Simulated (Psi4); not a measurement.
# DSD-PBEP86/cc-pVDZ (density fitting for correlation) run of C2H6BN (SMILES [BH3-]C#[N+]C), part 2 of 2

Psi4 1.11. The steps go on from the part before.

## 3. The doublet cation, same level

calc.dat

```
memory 1600 mb

molecule {
  1 2
  B     -1.081490     1.190110    -1.304370
  C     -0.280220     0.307620    -0.337860
  N      0.322890    -0.356720     0.389990
  C      1.058250    -1.164470     1.276290
  H     -1.406670     0.471340    -2.224980
  H     -2.032680     1.600560    -0.674520
  H     -0.331540     2.078420    -1.648510
  H      1.114260    -2.181710     0.886430
  H      2.067550    -0.765500     1.386090
  H      0.569650    -1.179670     2.251460
  symmetry c1
  no_reorient
  no_com
}

set globals {
  reference uks
  puream true
  e_convergence 1e-09
  d_convergence 1e-08
  scf_type pk
  dft_radial_points 99
  dft_spherical_points 590
  num_frozen_docc 4
  maxiter 100
}

energy('dsd-pbep86/cc-pVDZ')
```

Run with:

```bash
$ psi4 calc.dat calc.out -n 1
```

calc.out:

```text
Psi4 1.11 release

   => Loading Basis Set <=

    Name: CC-PVDZ
    Role: ORBITAL
    Keyword: BASIS

         ---------------------------------------------------------
                                   SCF
                              UKS Reference
                        1 Threads,   1525 MiB Core
         ---------------------------------------------------------

  ==> Geometry <==

    Molecular point group: c1
    Full point group: C1

    Geometry (in Angstrom), charge = 1, multiplicity = 2:

       Center              X                  Y                   Z               Mass
    ------------   -----------------  -----------------  -----------------  -----------------
         B           -1.081490000000     1.190110000000    -1.304370000000    11.009305360000
         C           -0.280220000000     0.307620000000    -0.337860000000    12.000000000000
         N            0.322890000000    -0.356720000000     0.389990000000    14.003074004430
         C            1.058250000000    -1.164470000000     1.276290000000    12.000000000000
         H           -1.406670000000     0.471340000000    -2.224980000000     1.007825032230
         H           -2.032680000000     1.600560000000    -0.674520000000     1.007825032230
         H           -0.331540000000     2.078420000000    -1.648510000000     1.007825032230
         H            1.114260000000    -2.181710000000     0.886430000000     1.007825032230
         H            2.067550000000    -0.765500000000     1.386090000000     1.007825032230
         H            0.569650000000    -1.179670000000     2.251460000000     1.007825032230

  Running in c1 symmetry.

  Rotational constants: A =      2.31192  B =      0.11726  C =      0.11726 [cm^-1]
  Rotational constants: A =  69309.67734  B =   3515.41944  C =   3515.41826 [MHz]
  Nuclear repulsion =  101.530963560932832

  Charge       = 1
  Multiplicity = 2
  Electrons    = 29
  Nalpha       = 15
  Nbeta        = 14

  ==> Algorithm <==

  SCF Algorithm Type is PK.
  DIIS enabled.
  MOM disabled.
  Fractional occupation disabled.
  Guess Type is SAD.
  Energy threshold   = 1.00e-09
  Density threshold  = 1.00e-08
  Integral threshold = 1.00e-12

  ==> Primary Basis <==

  Basis Set: CC-PVDZ
    Blend: CC-PVDZ
    Number of shells: 42
    Number of basis functions: 86
    Number of Cartesian functions: 90
    Spherical Harmonics?: true
    Max angular momentum: 2

  ==> DFT Potential <==

   => LibXC <=

    Version 7.1.2

   => Composite Functional: DSD-PBEP86 <=

    DSD-PBEP86 SCS Double Hybrid XC Functional (not dispersion corrected)

    Deriv               =              1
    GGA                 =           TRUE
    Meta                =          FALSE

    Exchange Hybrid     =           TRUE
    MP2 Hybrid          =           TRUE

   => Exchange Functionals <=

    0.2800     XC_GGA_X_PBE

   => Exact (HF) Exchange <=

    0.7200               HF

   => Correlation Functionals <=

    0.4400     XC_GGA_C_P86

   => MP2 Correlation <=

    MP2 SCS Hybrid      =           TRUE
    MP2 OS Alpha        =       0.510000
    MP2 SS Alpha        =       0.360000

   => LibXC Density Thresholds  <==

    XC_GGA_C_P86:  1.00E-15
    XC_GGA_X_PBE:  1.00E-15

   => Molecular Quadrature <=

    Radial Scheme          =       TREUTLER
    Pruning Scheme         =           NONE
    Nuclear Scheme         =       TREUTLER

    Blocking Scheme        =         OCTREE
    BS radius alpha        =              1
    Pruning alpha          =              1
    Radial Points          =             99
    Spherical Points       =            590
    Total Points           =         553959
    Total Blocks           =           3941
    Max Points             =            256
    Max Functions          =             86
    Weights Tolerance      =       1.00E-15

  ==> Integral Setup <==

  Using in-core PK algorithm.
   Calculation information:
      Number of atoms:                  10
      Number of AO shells:              42
      Number of primitives:            118
      Number of atomic orbitals:        90
      Number of basis functions:        86

      Integral cutoff                 1.00e-12
      Number of threads:                 1

  Performing in-core PK
  Using 13998822 doubles for integral storage.
  We computed 379779 shell quartets total.
  Whereas there are 408156 unique shell quartets.

  ==> DiskJK: Disk-Based J/K Matrices <==

    J tasked:                  Yes
    K tasked:                  Yes
    wK tasked:                  No
    Memory [MiB]:              417
    Schwarz Cutoff:          1E-12

  Cached 50.0% of DFT collocation blocks in 0.552 [GiB].

  Minimum eigenvalue in the overlap matrix is 3.8400247758E-03.
  Reciprocal condition number of the overlap matrix is 7.7341960480E-04.
    Using symmetric orthogonalization.

  ==> Pre-Iterations <==

  SCF Guess: Superposition of Atomic Densities via on-the-fly atomic UHF (no occupation information).

   -------------------------
    Irrep   Nso     Nmo
   -------------------------
     A         86      86
   -------------------------
    Total      86      86
   -------------------------

  ==> Iterations <==

                        Total Energy        Delta E     RMS |[F,P]|

   @UKS iter SAD:  -157.89864547126055   -1.57899e+02   0.00000e+00
   @UKS iter   1:  -158.27026013954145   -3.71615e-01   3.49600e-03 ADIIS/DIIS
   @UKS iter   2:  -158.32644490476414   -5.61848e-02   2.72583e-03 ADIIS/DIIS
   @UKS iter   3:  -158.35697853609415   -3.05336e-02   1.01045e-03 ADIIS/DIIS
   @UKS iter   4:  -158.36419492154491   -7.21639e-03   4.78397e-04 ADIIS/DIIS
   @UKS iter   5:  -158.36775690022526   -3.56198e-03   2.29745e-04 ADIIS/DIIS
   @UKS iter   6:  -158.36875966213728   -1.00276e-03   9.83555e-05 DIIS
   @UKS iter   7:  -158.36898954971417   -2.29888e-04   4.03723e-05 DIIS
   @UKS iter   8:  -158.36902911143261   -3.95617e-05   2.35635e-05 DIIS
   @UKS iter   9:  -158.36904591329753   -1.68019e-05   1.39641e-05 DIIS
   @UKS iter  10:  -158.36905337974338   -7.46645e-06   7.59271e-06 DIIS
   @UKS iter  11:  -158.36905556862638   -2.18888e-06   4.29239e-06 DIIS
   @UKS iter  12:  -158.36905629279843   -7.24172e-07   2.71963e-06 DIIS
   @UKS iter  13:  -158.36905666263968   -3.69841e-07   1.69135e-06 DIIS
   @UKS iter  14:  -158.36905684899466   -1.86355e-07   1.02825e-06 DIIS
   @UKS iter  15:  -158.36905692672420   -7.77295e-08   8.64427e-07 DIIS
   @UKS iter  16:  -158.36905695918165   -3.24575e-08   8.39264e-07 DIIS
   @UKS iter  17:  -158.36905697917726   -1.99956e-08   8.37437e-07 DIIS
   @UKS iter  18:  -158.36905696896977    1.02075e-08   8.35823e-07 DIIS
   @UKS iter  19:  -158.36905681764514    1.51325e-07   8.10100e-07 DIIS
   @UKS iter  20:  -158.36905595146030    8.66185e-07   6.87449e-07 DIIS
   @UKS iter  21:  -158.36905530299421    6.48466e-07   5.73108e-07 DIIS
   @UKS iter  22:  -158.36905510087951    2.02115e-07   4.40664e-07 DIIS
   @UKS iter  23:  -158.36905469161439    4.09265e-07   3.96903e-07 DIIS
   @UKS iter  24:  -158.36905466605063    2.55638e-08   1.01608e-07 DIIS
   @UKS iter  25:  -158.36905466333758    2.71305e-09   4.96288e-08 DIIS
   @UKS iter  26:  -158.36905466330603    3.15481e-11   2.91914e-08 DIIS
   @UKS iter  27:  -158.36905466331086   -4.83169e-12   1.87496e-08 DIIS
   @UKS iter  28:  -158.36905466332365   -1.27898e-11   1.08820e-08 DIIS
   @UKS iter  29:  -158.36905466332846   -4.80327e-12   4.57482e-09 DIIS
  Energy and wave function converged.

  ==> Post-Iterations <==

   Electrons on quadrature grid:
      Nalpha   =   15.0000001465 ; deviation = 1.465e-07
      Nbeta    =   14.0000002402 ; deviation = 2.402e-07
      Ntotal   =   29.0000003867 ; deviation = 3.867e-07

   @Spin Contamination Metric:   4.069283796E-02
   @S^2 Expected:                7.500000000E-01
   @S^2 Observed:                7.906928380E-01
   @S   Expected:                5.000000000E-01
   @S   Observed:                5.000000000E-01

    Orbital Energies [Eh]
    ---------------------

    Alpha Occupied:

       1A    -15.458107     2A    -11.186102     3A    -11.123173
       4A     -7.528120     5A     -1.442212     6A     -1.173993
       7A     -1.008062     8A     -0.884757     9A     -0.814805
      10A     -0.805797    11A     -0.761544    12A     -0.751974
      13A     -0.692368    14A     -0.664730    15A     -0.630996

    Alpha Virtual:

      16A     -0.132630    17A     -0.121999    18A     -0.035266
      19A     -0.003437    20A      0.032787    21A      0.033776
      22A      0.039759    23A      0.062205    24A      0.062820
      25A      0.065397    26A      0.121538    27A      0.135970
      28A      0.163212    29A      0.268304    30A      0.334399
      31A      0.336983    32A      0.431300    33A      0.442140
      34A      0.453015    35A      0.491761    36A      0.497303
      37A      0.536107    38A      0.566702    39A      0.569232
      40A      0.598156    41A      0.629195    42A      0.648437
      43A      0.667287    44A      0.755242    45A      0.756343
      46A      0.759678    47A      0.953191    48A      0.961190
      49A      0.965235    50A      1.024203    51A      1.110054
      52A      1.119491    53A      1.168561    54A      1.192253
      55A      1.239933    56A      1.266805    57A      1.316506
      58A      1.337620    59A      1.368595    60A      1.419491
      61A      1.483819    62A      1.523731    63A      1.523934
      64A      1.572793    65A      1.575225    66A      1.620406
      67A      1.723934    68A      1.761983    69A      1.763978
      70A      1.779495    71A      1.780923    72A      1.956309
      73A      2.027983    74A      2.029291    75A      2.122764
      76A      2.124252    77A      2.142345    78A      2.147186
      79A      2.224410    80A      2.430788    81A      2.451004
      82A      2.453666    83A      2.699255    84A      2.785594
      85A      2.793015    86A      3.282474

    Beta Occupied:

       1A    -15.450705     2A    -11.190460     3A    -11.123572
       4A     -7.524403     5A     -1.427856     6A     -1.174135
       7A     -0.969749     8A     -0.873803     9A     -0.801211
      10A     -0.788398    11A     -0.707139    12A     -0.688871
      13A     -0.666899    14A     -0.612081

    Beta Virtual:

      15A     -0.377792    16A     -0.119137    17A     -0.111329
      18A     -0.033448    19A      0.004425    20A      0.040528
      21A      0.046136    22A      0.051023    23A      0.066168
      24A      0.071205    25A      0.071765    26A      0.124975
      27A      0.165796    28A      0.180610    29A      0.269657
      30A      0.337749    31A      0.337923    32A      0.436645
      33A      0.459607    34A      0.464945    35A      0.519554
      36A      0.520314    37A      0.554517    38A      0.570367
      39A      0.570460    40A      0.604783    41A      0.657739
      42A      0.665022    43A      0.669922    44A      0.762037
      45A      0.765780    46A      0.769376    47A      0.956695
      48A      0.957436    49A      0.965476    50A      1.026966
      51A      1.123565    52A      1.124028    53A      1.210610
      54A      1.217558    55A      1.271872    56A      1.278031
      57A      1.333475    58A      1.342443    59A      1.370275
      60A      1.422187    61A      1.485235    62A      1.538347
      63A      1.538657    64A      1.578165    65A      1.580351
      66A      1.639069    67A      1.735243    68A      1.773525
      69A      1.776350    70A      1.790719    71A      1.791315
      72A      1.957465    73A      2.049745    74A      2.054288
      75A      2.127418    76A      2.127646    77A      2.185311
      78A      2.187853    79A      2.226742    80A      2.432145
      81A      2.453423    82A      2.454673    83A      2.702721
      84A      2.795177    85A      2.795445    86A      3.287271

    Final Occupation by Irrep:
              A
    DOCC [    14 ]
    SOCC [     1 ]
    NA   [    15 ]
    NB   [    14 ]

  @UKS Final Energy:  -158.36905466332846

   => Energetics <=

    Nuclear Repulsion Energy =            101.5309635609328325
    One-Electron Energy =                -406.0432518896158740
    Two-Electron Energy =                 152.8918592867887583
    DFT Exchange-Correlation Energy =      -6.7486256214341838
    Empirical Dispersion Energy =           0.0000000000000000
    VV10 Nonlocal Energy =                  0.0000000000000000
    Total Energy =                       -158.3690546633284555

  UHF NO Occupations:
  HONO-2 :   13  A 1.9913691
  HONO-1 :   14  A 1.9892427
  HONO-0 :   15  A 1.0000000
  LUNO+0 :   16  A 0.0107573
  LUNO+1 :   17  A 0.0086309
  LUNO+2 :   18  A 0.0005231
  LUNO+3 :   19  A 0.0002103

Computation Completed

Properties will be evaluated at   0.000000,   0.000000,   0.000000 [a0]

Properties computed using the SCF density matrix

 Multipole Moments:

 ------------------------------------------------------------------------------------
     Multipole            Electronic (a.u.)      Nuclear  (a.u.)        Total (a.u.)
 ------------------------------------------------------------------------------------

 L = 1.  Multiply by 2.5417464519 to convert [e a0] to [Debye]
 Dipole X            :         -2.8293165            2.8374805            0.0081639
 Dipole Y            :          3.4452417           -3.1447877            0.3004540
 Dipole Z            :         -3.2679927            3.4291537            0.1611610
 Magnitude           :                                                    0.3410456

 ------------------------------------------------------------------------------------

	total time  =         60 seconds =       1.00 minutes

   => Loading Basis Set <=

    Name: (CC-PVDZ AUX)
    Role: RIFIT
    Keyword: DF_BASIS_MP2

	 --------------------------------------------------------
	                          DF-MP2
	      2nd-Order Density-Fitted Moller-Plesset Theory
	              UMP2 Wavefunction,   1 Threads

	 --------------------------------------------------------

	 --------------------------------------------------------
	                 NBF =    86, NAUX =   308
	 --------------------------------------------------------
	   CLASS    FOCC     OCC    AOCC    AVIR     VIR    FVIR
	   ALPHA       4      15      11      71      71       0
	    BETA       4      14      10      72      72       0
	 --------------------------------------------------------

	-----------------------------------------------------------
	 ==================> DF-MP2 Energies <====================
	-----------------------------------------------------------
	 Reference Energy          =    -158.3690546633284555 [Eh]
	 Singles Energy            =      -0.0000000000000000 [Eh]
	 Same-Spin Energy          =      -0.1380993263999784 [Eh]
	 Opposite-Spin Energy      =      -0.4385187152293480 [Eh]
	 Correlation Energy        =      -0.5766180416293264 [Eh]
	 Total Energy              =    -158.9456727049577864 [Eh]
	-----------------------------------------------------------
	 ================> DF-SCS-MP2 Energies <==================
	-----------------------------------------------------------
	 SCS Same-Spin Scale       =       0.3600000000000000 [-]
	 SCS Opposite-Spin Scale   =       0.5100000000000000 [-]
	 SCS Same-Spin Energy      =      -0.0497157575039922 [Eh]
	 SCS Opposite-Spin Energy  =      -0.2236445447669675 [Eh]
	 SCS Correlation Energy    =      -0.5722555670752104 [Eh]
	 SCS Total Energy          =    -158.9413102304036727 [Eh]
	-----------------------------------------------------------

    DSD-PBEP86 Energy Summary
    -------------------------
    DFT Reference Energy                  =  -158.3690546633284555
    Scaled MP2 Correlation                =    -0.2733603022709597
    @Final double-hybrid DFT total energy =  -158.6424149655994142

	total time  =          0 seconds =       0.00 minutes

    Psi4 run time: 0:01:00.54
```

Wall time 62 s (1 thread of Intel Xeon Platinum 8375C at 2.90GHz (Ice Lake), shared host); peak memory 0.95 GiB.

## 4. Results

The summary covers parts 1 to 2.

Level: DSD-PBEP86/cc-pVDZ (density fitting for correlation), 4 core orbitals frozen.

| quantity | value |
| --- | --- |
| singlet C2H6BN: total energy | -159.02645 Eh |
| singlet C2H6BN: HOMO energy (SCF part's orbitals) | -10.05 eV |
| singlet C2H6BN: LUMO energy (SCF part's orbitals) | 2.48 eV |
| singlet C2H6BN: HOMO–LUMO gap (SCF part's orbitals) | 12.52 eV |
| doublet cation: total energy | -158.64241 Eh |
| doublet cation: HOMO energy (SCF part's orbitals) (highest over α and β) | -16.66 eV |
| doublet cation: LUMO energy (SCF part's orbitals) (lowest over α and β) | -10.28 eV |
| doublet cation: ⟨S²⟩ | 0.791 |
| vertical ionisation energy (to the doublet cation) | 10.450 eV |

**Reading.** The vertical ionisation energy comes to 10.45 eV (241 kcal/mol). The negative HOMO energy of the first species, 10.05 eV, lies 0.40 eV below that difference.
